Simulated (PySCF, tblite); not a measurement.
# GaH2Br: Lewis adducts, part 3 of 4

tblite 0.8.0 and PySCF 2.14.0. Atoms count from 0. The steps go on from the part before.

### Step 23. Harmonic vibrations (BrFGaH2−): PBE0-D3(BJ)/ma-def2-SVP

The job: settings as JSON, then the geometry in Å.

```
{"job": {"xc": "PBE0", "basis": "ma-def2-SVP", "d3": "d3bj", "grid": 2, "kind": "hessian"}, "charge": -1, "multiplicity": 1}
Ga    -0.134967    -0.070090     0.392284
Br     1.914125    -0.449789    -0.900667
H     -0.196626     1.492214     0.680671
H     -1.303266    -0.799878    -0.401434
F      0.122566    -0.947377     1.985192
```

Standard output:

```text
coarse grid: 24992 points
cycle   1  E = -4598.8608086350  dE = -1.740e+00  |g| = 7.246e-01  |ddm| = 2.065e+00
cycle   2  E = -4598.6725571623  dE =  1.883e-01  |g| = 1.317e+00  |ddm| = 1.371e+00
cycle   3  E = -4598.9495393702  dE = -2.770e-01  |g| = 1.278e-01  |ddm| = 8.782e-01
cycle   4  E = -4598.9521428253  dE = -2.603e-03  |g| = 4.731e-02  |ddm| = 1.294e-01
cycle   5  E = -4598.9524149279  dE = -2.721e-04  |g| = 6.066e-03  |ddm| = 3.190e-02
cycle   6  E = -4598.9524225876  dE = -7.660e-06  |g| = 2.368e-03  |ddm| = 1.038e-02
final grid: 48712 points
cycle   7  E = -4598.9523026395  dE = -1.547e-07  |g| = 2.569e-03  |ddm| = 5.610e-03
cycle   8  E = -4598.9523024117  dE =  2.278e-07  |g| = 2.996e-03  |ddm| = 5.105e-03
cycle   9  E = -4598.9523037515  dE = -1.340e-06  |g| = 4.204e-04  |ddm| = 2.387e-03
cycle  10  E = -4598.9523037831  dE = -3.165e-08  |g| = 5.044e-05  |ddm| = 3.216e-04
cycle  11  E = -4598.9523037836  dE = -4.566e-10  |g| = 9.654e-06  |ddm| = 4.355e-05
cycle  12  E = -4598.9523037836  dE = -1.273e-11  |g| = 1.625e-06  |ddm| = 6.961e-06
converged SCF energy = -4598.9523037836

mode    cm-1
  1     134.8
  2     227.8
  3     462.8
  4     536.1
  5     554.3
  6     694.6
  7     729.7
  8    1857.1
  9    1886.3
ZPE 42.368  H(298)-E 57.655  G(298)-E -36.307 kJ/mol  S 315.15 J/(mol K)
```

Run time: 66 s. Hardware: 1 thread of Arm Neoverse V2, shared host; peak memory 1.2 GiB.

Zero-point energy 42.37 kJ/mol (xTB gave 37.47).

### Step 24. Single point (BrFGaH2−): wB97X-D3(BJ)/ma-def2-TZVP

Geometry: PBE0-D3(BJ)/ma-def2-SVP.

The job: settings as JSON, then the geometry in Å.

```
{"job": {"kind": "sp", "xc": "wB97X", "basis": "ma-def2-TZVP", "d3": "d3bj", "grid": 2}, "charge": -1, "multiplicity": 1}
Ga    -0.134967    -0.070090     0.392284
Br     1.914125    -0.449789    -0.900667
H     -0.196626     1.492214     0.680671
H     -1.303266    -0.799878    -0.401434
F      0.122566    -0.947377     1.985192
```

Standard output:

```text
coarse grid: 24992 points
cycle   1  E = -4600.0447642109  dE = -1.803e+00  |g| = 9.368e-01  |ddm| = 1.687e+00
cycle   2  E = -4599.9933644484  dE =  5.140e-02  |g| = 1.219e+00  |ddm| = 1.001e+00
cycle   3  E = -4600.1654385290  dE = -1.721e-01  |g| = 6.838e-02  |ddm| = 4.929e-01
cycle   4  E = -4600.1661825279  dE = -7.440e-04  |g| = 4.023e-02  |ddm| = 7.341e-02
cycle   5  E = -4600.1664046123  dE = -2.221e-04  |g| = 9.565e-03  |ddm| = 2.956e-02
cycle   6  E = -4600.1664288079  dE = -2.420e-05  |g| = 1.404e-03  |ddm| = 1.623e-02
cycle   7  E = -4600.1664301725  dE = -1.365e-06  |g| = 7.102e-04  |ddm| = 4.585e-03
final grid: 48712 points
cycle   8  E = -4600.1662516443  dE = -2.907e-07  |g| = 6.597e-04  |ddm| = 1.656e-03
cycle   9  E = -4600.1662516584  dE = -1.410e-08  |g| = 6.551e-04  |ddm| = 6.625e-04
cycle  10  E = -4600.1662517049  dE = -4.651e-08  |g| = 8.876e-05  |ddm| = 2.916e-04
cycle  11  E = -4600.1662517065  dE = -1.569e-09  |g| = 2.917e-05  |ddm| = 8.438e-05
converged SCF energy = -4600.1662517065
```

Run time: 5.6 s. Hardware: 1 thread of Arm Neoverse V2, shared host; peak memory 0.58 GiB.

### Step 25. Single point (BrFGaH2−): wB97X-D3(BJ)/ma-def2-TZVP in dichloromethane

Geometry: PBE0-D3(BJ)/ma-def2-SVP.

The job: settings as JSON, then the geometry in Å.

```
{"job": {"kind": "sp", "xc": "wB97X", "basis": "ma-def2-TZVP", "d3": "d3bj", "grid": 2, "solvent": "dichloromethane"}, "charge": -1, "multiplicity": 1}
Ga    -0.134967    -0.070090     0.392284
Br     1.914125    -0.449789    -0.900667
H     -0.196626     1.492214     0.680671
H     -1.303266    -0.799878    -0.401434
F      0.122566    -0.947377     1.985192
```

Standard output:

```text
final grid: 48712 points
cycle   1  E = -4600.2402882500  dE = -6.506e-04  |g| = 1.380e-02  |ddm| = 9.087e-02
cycle   2  E = -4600.2403440072  dE = -5.576e-05  |g| = 1.158e-02  |ddm| = 3.018e-02
cycle   3  E = -4600.2403641465  dE = -2.014e-05  |g| = 2.926e-03  |ddm| = 7.032e-03
cycle   4  E = -4600.2403676252  dE = -3.479e-06  |g| = 1.003e-03  |ddm| = 6.817e-03
cycle   5  E = -4600.2403679461  dE = -3.209e-07  |g| = 3.508e-04  |ddm| = 2.088e-03
cycle   6  E = -4600.2403679723  dE = -2.619e-08  |g| = 1.125e-04  |ddm| = 5.269e-04
cycle   7  E = -4600.2403679764  dE = -4.162e-09  |g| = 4.732e-05  |ddm| = 2.236e-04
converged SCF energy = -4600.2403679764
```

Run time: 4.5 s. Hardware: 1 thread of Arm Neoverse V2, shared host; peak memory 0.6 GiB.

### Step 26. Optimising the geometry with GFN2-xTB

This step treats CH2BrGaO, `[O+]#[C][GaH2-][Br]`.

The job: settings as JSON, then the geometry in Å.

```
{"job": {"kind": "relax", "xc": "GFN2-xTB", "basis": "xTB"}, "charge": 0, "multiplicity": 1}
Ga    -0.205800     0.062600     0.101000
Br     1.879200    -0.546100    -0.585100
H     -0.268800     1.379000     0.937200
H     -1.363400    -0.876200    -0.368500
C      0.405400    -0.882600     1.819600
O      0.745200    -1.402700     2.737500
```

Standard output:

```text
step      E/eV     max force
  0    -340.02101    1.690
  1    -340.00261    3.363
  2    -340.05310    0.995
  3    -340.07525    0.706
  4    -340.12216    1.037
  5    -340.15901    0.652
  6    -340.17098    0.485
  7    -340.18302    0.248
  8    -340.18440    0.223
  9    -340.18907    0.201
 10    -340.19097    0.126
 11    -340.19201    0.154
 12    -340.19348    0.212
 13    -340.19497    0.136
 14    -340.19605    0.119
 15    -340.19686    0.203
 16    -340.19761    0.221
 17    -340.19845    0.170
 18    -340.19944    0.099
 19    -340.20047    0.156
 20    -340.20141    0.224
 21    -340.20228    0.201
 22    -340.20313    0.109
 23    -340.20397    0.147
 24    -340.20491    0.275
 25    -340.20614    0.372
 26    -340.20745    0.359
 27    -340.20855    0.230
 28    -340.20919    0.087
 29    -340.20940    0.040
 30    -340.20950    0.043
 31    -340.20966    0.089
 32    -340.20994    0.079
 33    -340.21124    0.167
 34    -340.21250    0.199
 35    -340.21420    0.165
 36    -340.21530    0.122
 37    -340.21606    0.101
 38    -340.21646    0.107
 39    -340.21663    0.209
 40    -340.21746    0.101
 41    -340.21829    0.223
 42    -340.22000    0.188
 43    -340.22074    0.073
 44    -340.22146    0.201
 45    -340.22208    0.149
 46    -340.22245    0.117
 47    -340.22257    0.048
 48    -340.22261    0.016
 49    -340.22262    0.027
 50    -340.22263    0.035
 51    -340.22266    0.042
 52    -340.22269    0.040
 53    -340.22271    0.024
 54    -340.22272    0.008
```

Relaxation path: (not every step is listed) (the energy doesn't fall at every step)

| step | energy from step 0 (eV) | largest force (eV/Å) |
| --- | --- | --- |
| 0 | 0.0000 | 1.6905 |
| 1 | 0.0184 | 3.3627 |
| 2 | -0.0321 | 0.9946 |
| 3 | -0.0542 | 0.7057 |
| 4 | -0.1012 | 1.0366 |
| 5 | -0.1380 | 0.6523 |
| 6 | -0.1500 | 0.4850 |
| 7 | -0.1620 | 0.2484 |
| 8 | -0.1634 | 0.2232 |
| 12 | -0.1725 | 0.2116 |
| 16 | -0.1766 | 0.2208 |
| 20 | -0.1804 | 0.2243 |
| 24 | -0.1839 | 0.2754 |
| 28 | -0.1882 | 0.0873 |
| 32 | -0.1889 | 0.0787 |
| 36 | -0.1943 | 0.1222 |
| 40 | -0.1965 | 0.1006 |
| 44 | -0.2004 | 0.2006 |
| 48 | -0.2016 | 0.0156 |
| 49 | -0.2016 | 0.0267 |
| 50 | -0.2016 | 0.0348 |
| 51 | -0.2017 | 0.0422 |
| 52 | -0.2017 | 0.0399 |
| 53 | -0.2017 | 0.0244 |
| 54 | -0.2017 | 0.0076 |

Distances of close pairs at the start and the end, largest changes first:

| bond | before (Å) | after (Å) | change (Å) |
| --- | --- | --- | --- |
| Ga0–C4 | 2.054 | 2.160 | +0.105 |
| Ga0–H3 | 1.563 | 1.530 | -0.033 |
| C4–O5 | 1.108 | 1.120 | +0.011 |
| Ga0–Br1 | 2.278 | 2.271 | -0.007 |
| Ga0–H2 | 1.561 | 1.558 | -0.003 |

The final coordinates are the input of the step that follows.

### Step 27. Infrared spectrum with GFN2-xTB

The job: settings as JSON, then the geometry in Å.

```
{"job": {"kind": "ir", "xc": "GFN2-xTB", "basis": "xTB"}, "charge": 0, "multiplicity": 1}
Ga    -0.193478    -0.050675     0.119601
Br     1.875842    -0.577113    -0.654376
H     -0.272681     1.219301     1.018761
H     -1.406476    -0.609923    -0.626528
C      0.265744    -1.120179     1.938939
O      0.922877    -1.127586     2.845371
```

Standard output:

```text
mode    cm-1     km/mol
  1      53.8      3.37
  2     165.4      1.37
  3     201.6      4.85
  4     254.7      5.77
  5     303.1     12.37
  6     342.9     98.06
  7     403.1     34.15
  8     508.4    289.94
  9     680.2    472.81
 10    1668.4    243.92
 11    1811.2    272.05
 12    2186.8    468.02
ZPE 51.317  H(298)-E 71.516  G(298)-E -33.116 kJ/mol  S 350.94 J/(mol K)
```

The strongest bands and the atoms that carry them (share of the mass-weighted mode):

| cm⁻¹ | km/mol | atoms |
| --- | --- | --- |
| 303 | 12.4 | Ga0 49 %, Br1 48 % |
| 343 | 98.1 | H3 50 %, H2 23 %, C4 19 % |
| 403 | 34.1 | H3 54 %, H2 38 % |
| 508 | 289.9 | H2 68 %, H3 27 % |
| 680 | 472.8 | H2 51 %, H3 48 % |
| 1668 | 243.9 | H2 99 % |
| 1811 | 272.1 | H3 99 % |
| 2187 | 468.0 | C4 57 %, O5 43 % |

### Step 28. Relaxing the molecule at PBE0-D3(BJ)/ma-def2-SVP

This step treats CH₂BrGaO, `[O+]#[C][GaH2-][Br]`.

Settings changed since step 27:

```diff
@@ -1,2 +1,2 @@
-{"job": {"kind": "ir", "xc": "GFN2-xTB", "basis": "xTB"}, "charge": 0, "multiplicity": 1}
+{"job": {"xc": "PBE0", "basis": "ma-def2-SVP", "d3": "d3bj", "grid": 1, "kind": "geom"}, "charge": 0, "multiplicity": 1}
 Ga    -0.193478    -0.050675     0.119601
```

Standard output:

```text
step   0  E = -4612.24867696  max force = 0.016660
step   1  E = -4612.25384957  max force = 0.005482
step   2  E = -4612.25597064  max force = 0.002338
step   3  E = -4612.25639208  max force = 0.002570
step   4  E = -4612.25650552  max force = 0.001269
step   5  E = -4612.25651819  max force = 0.001206
step   6  E = -4612.25654246  max force = 0.000996
step   7  E = -4612.25658114  max force = 0.001330
step   8  E = -4612.25660371  max force = 0.001041
step   9  E = -4612.25659155  max force = 0.000579
step  10  E = -4612.25659092  max force = 0.000618
step  11  E = -4612.25659748  max force = 0.000311
step  12  E = -4612.25660108  max force = 0.000306
step  13  E = -4612.25660886  max force = 0.000143
optimisation converged
```

It took 75 s on 1 thread of Arm Neoverse V2, shared host.

Along the way:

| step | energy from step 0 (eV) | largest force component (eV/Å) |
| --- | --- | --- |
| 0 | 0.0000 | 0.8567 |
| 1 | -0.1408 | 0.2819 |
| 2 | -0.1985 | 0.1202 |
| 3 | -0.2099 | 0.1322 |
| 4 | -0.2130 | 0.0653 |
| 5 | -0.2134 | 0.0620 |
| 6 | -0.2140 | 0.0512 |
| 7 | -0.2151 | 0.0684 |
| 8 | -0.2157 | 0.0535 |
| 9 | -0.2154 | 0.0298 |
| 10 | -0.2153 | 0.0318 |
| 11 | -0.2155 | 0.0160 |
| 12 | -0.2156 | 0.0157 |
| 13 | -0.2158 | 0.0074 |

Distances of close pairs at the start and the end, largest changes first:

| bond | before (Å) | after (Å) | change (Å) |
| --- | --- | --- | --- |
| Ga0–C4 | 2.160 | 2.262 | +0.102 |
| Ga0–Br1 | 2.271 | 2.346 | +0.075 |
| Ga0–H3 | 1.530 | 1.560 | +0.030 |
| C4–O5 | 1.120 | 1.123 | +0.004 |
| Ga0–H2 | 1.558 | 1.560 | +0.002 |

The end geometry stands in the next job.

| at the end point | value |
| --- | --- |
| point group (found at 0.08 Å tolerance) | Cs |
| rotational constants (GHz, main isotopes) | 3.308, 1.690, 1.139 |
| dipole moment (D) | 3.18 |

### Step 29. Harmonic vibrations (CH2BrGaO): PBE0-D3(BJ)/ma-def2-SVP

The job: settings as JSON, then the geometry in Å.

```
{"job": {"xc": "PBE0", "basis": "ma-def2-SVP", "d3": "d3bj", "grid": 2, "kind": "hessian"}, "charge": 0, "multiplicity": 1}
Ga    -0.188480    -0.074650     0.028261
Br     1.952578    -0.744853    -0.657593
H     -0.333750     1.460142     0.266392
H     -1.307656    -1.125776    -0.248885
C      0.339053    -0.704591     2.135308
O      0.737362    -1.070731     3.119756
```

Standard output:

```text
coarse grid: 30056 points
cycle   1  E = -4612.1597226661  dE = -1.267e+00  |g| = 7.152e-01  |ddm| = 2.726e+00
cycle   2  E = -4611.8299588064  dE =  3.298e-01  |g| = 1.516e+00  |ddm| = 1.613e+00
cycle   3  E = -4612.2488298063  dE = -4.189e-01  |g| = 2.202e-01  |ddm| = 1.057e+00
cycle   4  E = -4612.2563493295  dE = -7.520e-03  |g| = 4.356e-02  |ddm| = 1.815e-01
cycle   5  E = -4612.2565991510  dE = -2.498e-04  |g| = 8.086e-03  |ddm| = 3.874e-02
cycle   6  E = -4612.2566081337  dE = -8.983e-06  |g| = 1.642e-03  |ddm| = 8.053e-03
final grid: 59528 points
cycle   7  E = -4612.2565904597  dE =  8.909e-07  |g| = 2.825e-03  |ddm| = 4.350e-03
cycle   8  E = -4612.2565851920  dE =  5.268e-06  |g| = 6.029e-03  |ddm| = 6.111e-03
cycle   9  E = -4612.2565920431  dE = -6.851e-06  |g| = 4.710e-04  |ddm| = 3.822e-03
cycle  10  E = -4612.2565920911  dE = -4.794e-08  |g| = 7.807e-05  |ddm| = 5.813e-04
cycle  11  E = -4612.2565920920  dE = -9.468e-10  |g| = 5.566e-06  |ddm| = 6.421e-05
cycle  12  E = -4612.2565920920  dE = -1.819e-11  |g| = 1.097e-06  |ddm| = 1.072e-05
converged SCF energy = -4612.2565920920

mode    cm-1
  1      58.3
  2     153.9
  3     179.6
  4     282.6
  5     297.9
  6     462.9
  7     497.5
  8     640.4
  9     715.0
 10    2012.0
 11    2015.1
 12    2305.6
ZPE 57.544  H(298)-E 77.014  G(298)-E -26.850 kJ/mol  S 348.36 J/(mol K)
```

Wall time 2.1 min (1 thread of Arm Neoverse V2, shared host); peak memory 1.6 GiB.

Zero-point energy 57.54 kJ/mol (xTB gave 51.32).

### Step 30. Single point (CH2BrGaO): wB97X-D3(BJ)/ma-def2-TZVP

Geometry: PBE0-D3(BJ)/ma-def2-SVP.

The job: settings as JSON, then the geometry in Å.

```
{"job": {"kind": "sp", "xc": "wB97X", "basis": "ma-def2-TZVP", "d3": "d3bj", "grid": 2}, "charge": 0, "multiplicity": 1}
Ga    -0.188480    -0.074650     0.028261
Br     1.952578    -0.744853    -0.657593
H     -0.333750     1.460142     0.266392
H     -1.307656    -1.125776    -0.248885
C      0.339053    -0.704591     2.135308
O      0.737362    -1.070731     3.119756
```

Standard output:

```text
coarse grid: 30056 points
cycle   1  E = -4613.3950054040  dE = -1.297e+00  |g| = 9.394e-01  |ddm| = 2.039e+00
cycle   2  E = -4613.2941369826  dE =  1.009e-01  |g| = 1.308e+00  |ddm| = 1.080e+00
cycle   3  E = -4613.5302520636  dE = -2.361e-01  |g| = 1.490e-01  |ddm| = 5.620e-01
cycle   4  E = -4613.5330319134  dE = -2.780e-03  |g| = 5.592e-02  |ddm| = 8.687e-02
cycle   5  E = -4613.5334462439  dE = -4.143e-04  |g| = 1.010e-02  |ddm| = 3.391e-02
cycle   6  E = -4613.5334727435  dE = -2.650e-05  |g| = 1.783e-03  |ddm| = 1.206e-02
cycle   7  E = -4613.5334745403  dE = -1.797e-06  |g| = 5.630e-04  |ddm| = 3.967e-03
final grid: 59528 points
cycle   8  E = -4613.5334252335  dE = -1.713e-07  |g| = 3.563e-04  |ddm| = 1.269e-03
cycle   9  E = -4613.5334252519  dE = -1.842e-08  |g| = 3.726e-04  |ddm| = 5.330e-04
cycle  10  E = -4613.5334252770  dE = -2.511e-08  |g| = 9.486e-05  |ddm| = 2.030e-04
cycle  11  E = -4613.5334252795  dE = -2.540e-09  |g| = 2.845e-05  |ddm| = 9.120e-05
converged SCF energy = -4613.5334252795
```

It took 9.5 s on 1 thread of Arm Neoverse V2, shared host; peak memory 0.74 GiB.

### Step 31. Single point (CO): wB97X-D3(BJ)/ma-def2-TZVP

Geometry: PBE0-D3(BJ)/ma-def2-SVP.

The job: settings as JSON, then the geometry in Å.

```
{"job": {"kind": "sp", "xc": "wB97X", "basis": "ma-def2-TZVP", "d3": "d3bj", "grid": 2}, "charge": 0, "multiplicity": 1}
C      0.566847    -0.005955    -0.005516
O     -0.561347     0.008487    -0.022800
```

Standard output:

```text
coarse grid: 2176 points
cycle   1  E = -113.3222014386  dE =  1.301e-01  |g| = 5.687e-01  |ddm| = 1.146e+00
cycle   2  E = -113.2484506990  dE =  7.375e-02  |g| = 9.009e-01  |ddm| = 6.238e-01
cycle   3  E = -113.3847079390  dE = -1.363e-01  |g| = 2.395e-02  |ddm| = 3.467e-01
cycle   4  E = -113.3848180798  dE = -1.101e-04  |g| = 6.406e-03  |ddm| = 2.288e-02
cycle   5  E = -113.3848293893  dE = -1.131e-05  |g| = 1.209e-03  |ddm| = 7.097e-03
cycle   6  E = -113.3848300141  dE = -6.247e-07  |g| = 2.543e-04  |ddm| = 2.122e-03
final grid: 22416 points
cycle   7  E = -113.3860306981  dE = -9.733e-06  |g| = 4.936e-03  |ddm| = 1.308e-02
cycle   8  E = -113.3860267270  dE =  3.971e-06  |g| = 6.979e-03  |ddm| = 4.018e-03
cycle   9  E = -113.3860344905  dE = -7.764e-06  |g| = 1.710e-04  |ddm| = 2.649e-03
cycle  10  E = -113.3860344977  dE = -7.227e-09  |g| = 5.632e-05  |ddm| = 1.308e-04
converged SCF energy = -113.3860344977
```

Wall time 0.36 s (1 thread of Arm Neoverse V2, shared host).

### Step 32. Single point (CH₂BrGaO): wB97X-D3(BJ)/ma-def2-TZVP in dichloromethane

Geometry: PBE0-D3(BJ)/ma-def2-SVP.

The job: settings as JSON, then the geometry in Å.

```
{"job": {"kind": "sp", "xc": "wB97X", "basis": "ma-def2-TZVP", "d3": "d3bj", "grid": 2, "solvent": "dichloromethane"}, "charge": 0, "multiplicity": 1}
Ga    -0.188480    -0.074650     0.028261
Br     1.952578    -0.744853    -0.657593
H     -0.333750     1.460142     0.266392
H     -1.307656    -1.125776    -0.248885
C      0.339053    -0.704591     2.135308
O      0.737362    -1.070731     3.119756
```

Standard output:

```text
final grid: 59528 points
cycle   1  E = -4613.5400423937  dE = -7.900e-04  |g| = 1.671e-02  |ddm| = 9.676e-02
cycle   2  E = -4613.5401333210  dE = -9.093e-05  |g| = 1.336e-02  |ddm| = 3.727e-02
cycle   3  E = -4613.5401630545  dE = -2.973e-05  |g| = 4.748e-03  |ddm| = 9.734e-03
cycle   4  E = -4613.5401699303  dE = -6.876e-06  |g| = 1.951e-03  |ddm| = 6.489e-03
cycle   5  E = -4613.5401714597  dE = -1.529e-06  |g| = 7.807e-04  |ddm| = 3.836e-03
cycle   6  E = -4613.5401716388  dE = -1.791e-07  |g| = 2.291e-04  |ddm| = 1.211e-03
cycle   7  E = -4613.5401716490  dE = -1.017e-08  |g| = 6.648e-05  |ddm| = 2.269e-04
cycle   8  E = -4613.5401716510  dE = -2.079e-09  |g| = 1.173e-05  |ddm| = 1.774e-04
converged SCF energy = -4613.5401716510
```

Run time: 8.2 s. Hardware: 1 thread of Arm Neoverse V2, shared host; peak memory 0.84 GiB.

### Step 33. Single point (CO): wB97X-D3(BJ)/ma-def2-TZVP in dichloromethane

Geometry: PBE0-D3(BJ)/ma-def2-SVP.

The job: settings as JSON, then the geometry in Å.

```
{"job": {"kind": "sp", "xc": "wB97X", "basis": "ma-def2-TZVP", "d3": "d3bj", "grid": 2, "solvent": "dichloromethane"}, "charge": 0, "multiplicity": 1}
C      0.566847    -0.005955    -0.005516
O     -0.561347     0.008487    -0.022800
```

Standard output:

```text
final grid: 22416 points
cycle   1  E = -113.3867366203  dE = -3.084e-05  |g| = 3.480e-03  |ddm| = 4.057e-02
cycle   2  E = -113.3867381826  dE = -1.562e-06  |g| = 3.424e-03  |ddm| = 1.204e-02
cycle   3  E = -113.3867401807  dE = -1.998e-06  |g| = 8.582e-04  |ddm| = 2.289e-03
cycle   4  E = -113.3867403736  dE = -1.929e-07  |g| = 1.486e-04  |ddm| = 2.492e-03
cycle   5  E = -113.3867403839  dE = -1.032e-08  |g| = 1.367e-05  |ddm| = 7.771e-04
cycle   6  E = -113.3867403840  dE = -1.131e-10  |g| = 3.556e-06  |ddm| = 4.174e-05
converged SCF energy = -113.3867403840
```

Run time: 0.34 s. Hardware: 1 thread of Arm Neoverse V2, shared host.

### Step 34. Relaxing the molecule with GFN2-xTB

This step treats BrGaH4O, `O.[GaH2][Br]`.

The job: settings as JSON, then the geometry in Å.

```
{"job": {"kind": "relax", "xc": "GFN2-xTB", "basis": "xTB"}, "charge": 0, "multiplicity": 1}
Ga    -0.205800     0.062600     0.101000
Br     1.879200    -0.546100    -0.585100
H     -0.268800     1.379000     0.937200
H     -1.363400    -0.876200    -0.368500
O     -0.404000     1.068800    -1.572600
H     -1.222800     1.367600    -2.015800
H      0.304400     1.378400    -2.176400
```

Standard output:

```text
step      E/eV     max force
  0    -311.53653    2.302
  1    -311.59685    0.768
  2    -311.64093    0.867
  3    -311.70072    0.595
  4    -311.71807    0.493
  5    -311.74646    0.643
  6    -311.78338    0.868
  7    -311.81473    0.736
  8    -311.83314    0.362
  9    -311.83837    0.189
 10    -311.83923    0.093
 11    -311.83996    0.088
 12    -311.84079    0.124
 13    -311.84184    0.133
 14    -311.84275    0.102
 15    -311.84317    0.040
 16    -311.84325    0.021
 17    -311.84327    0.016
 18    -311.84329    0.016
 19    -311.84333    0.027
 20    -311.84340    0.035
 21    -311.84351    0.033
 22    -311.84364    0.043
 23    -311.84375    0.044
 24    -311.84387    0.035
 25    -311.84400    0.041
 26    -311.84410    0.034
 27    -311.84417    0.023
 28    -311.84423    0.021
 29    -311.84431    0.026
 30    -311.84446    0.035
 31    -311.84470    0.033
 32    -311.84492    0.051
 33    -311.84504    0.046
 34    -311.84515    0.073
 35    -311.84533    0.047
 36    -311.84551    0.039
 37    -311.84561    0.052
 38    -311.84577    0.051
 39    -311.84588    0.036
 40    -311.84595    0.019
 41    -311.84599    0.015
 42    -311.84600    0.012
 43    -311.84602    0.012
 44    -311.84605    0.018
 45    -311.84610    0.034
 46    -311.84617    0.049
 47    -311.84627    0.049
 48    -311.84635    0.027
 49    -311.84638    0.015
 50    -311.84640    0.016
 51    -311.84642    0.020
 52    -311.84649    0.025
 53    -311.84659    0.036
 54    -311.84673    0.034
 55    -311.84682    0.019
 56    -311.84685    0.014
 57    -311.84685    0.007
```

The steps of the relaxation: (not every step is listed)

| step | energy from step 0 (eV) | largest force (eV/Å) |
| --- | --- | --- |
| 0 | 0.0000 | 2.3015 |
| 1 | -0.0603 | 0.7683 |
| 2 | -0.1044 | 0.8672 |
| 3 | -0.1642 | 0.5950 |
| 4 | -0.1815 | 0.4934 |
| 5 | -0.2099 | 0.6426 |
| 6 | -0.2468 | 0.8685 |
| 7 | -0.2782 | 0.7360 |
| 8 | -0.2966 | 0.3622 |
| 12 | -0.3043 | 0.1243 |
| 16 | -0.3067 | 0.0215 |
| 20 | -0.3069 | 0.0351 |
| 24 | -0.3073 | 0.0350 |
| 28 | -0.3077 | 0.0214 |
| 32 | -0.3084 | 0.0507 |
| 36 | -0.3090 | 0.0386 |
| 40 | -0.3094 | 0.0186 |
| 44 | -0.3095 | 0.0178 |
| 48 | -0.3098 | 0.0272 |
| 52 | -0.3100 | 0.0249 |
| 53 | -0.3101 | 0.0360 |
| 54 | -0.3102 | 0.0340 |
| 55 | -0.3103 | 0.0190 |
| 56 | -0.3103 | 0.0141 |
| 57 | -0.3103 | 0.0067 |

Close pairs (by a distance rule), those that changed most:

| bond | before (Å) | after (Å) | change (Å) |
| --- | --- | --- | --- |
| Ga0–O4 | 1.963 | 2.197 | +0.234 |
| Ga0–H3 | 1.563 | 1.545 | -0.018 |
| Ga0–H2 | 1.561 | 1.544 | -0.016 |
| O4–H5 | 0.978 | 0.964 | -0.014 |
| O4–H6 | 0.981 | 0.968 | -0.013 |
| Ga0–Br1 | 2.278 | 2.275 | -0.003 |

The end geometry stands in the next job.

(Part 3 of 4 ends here.)
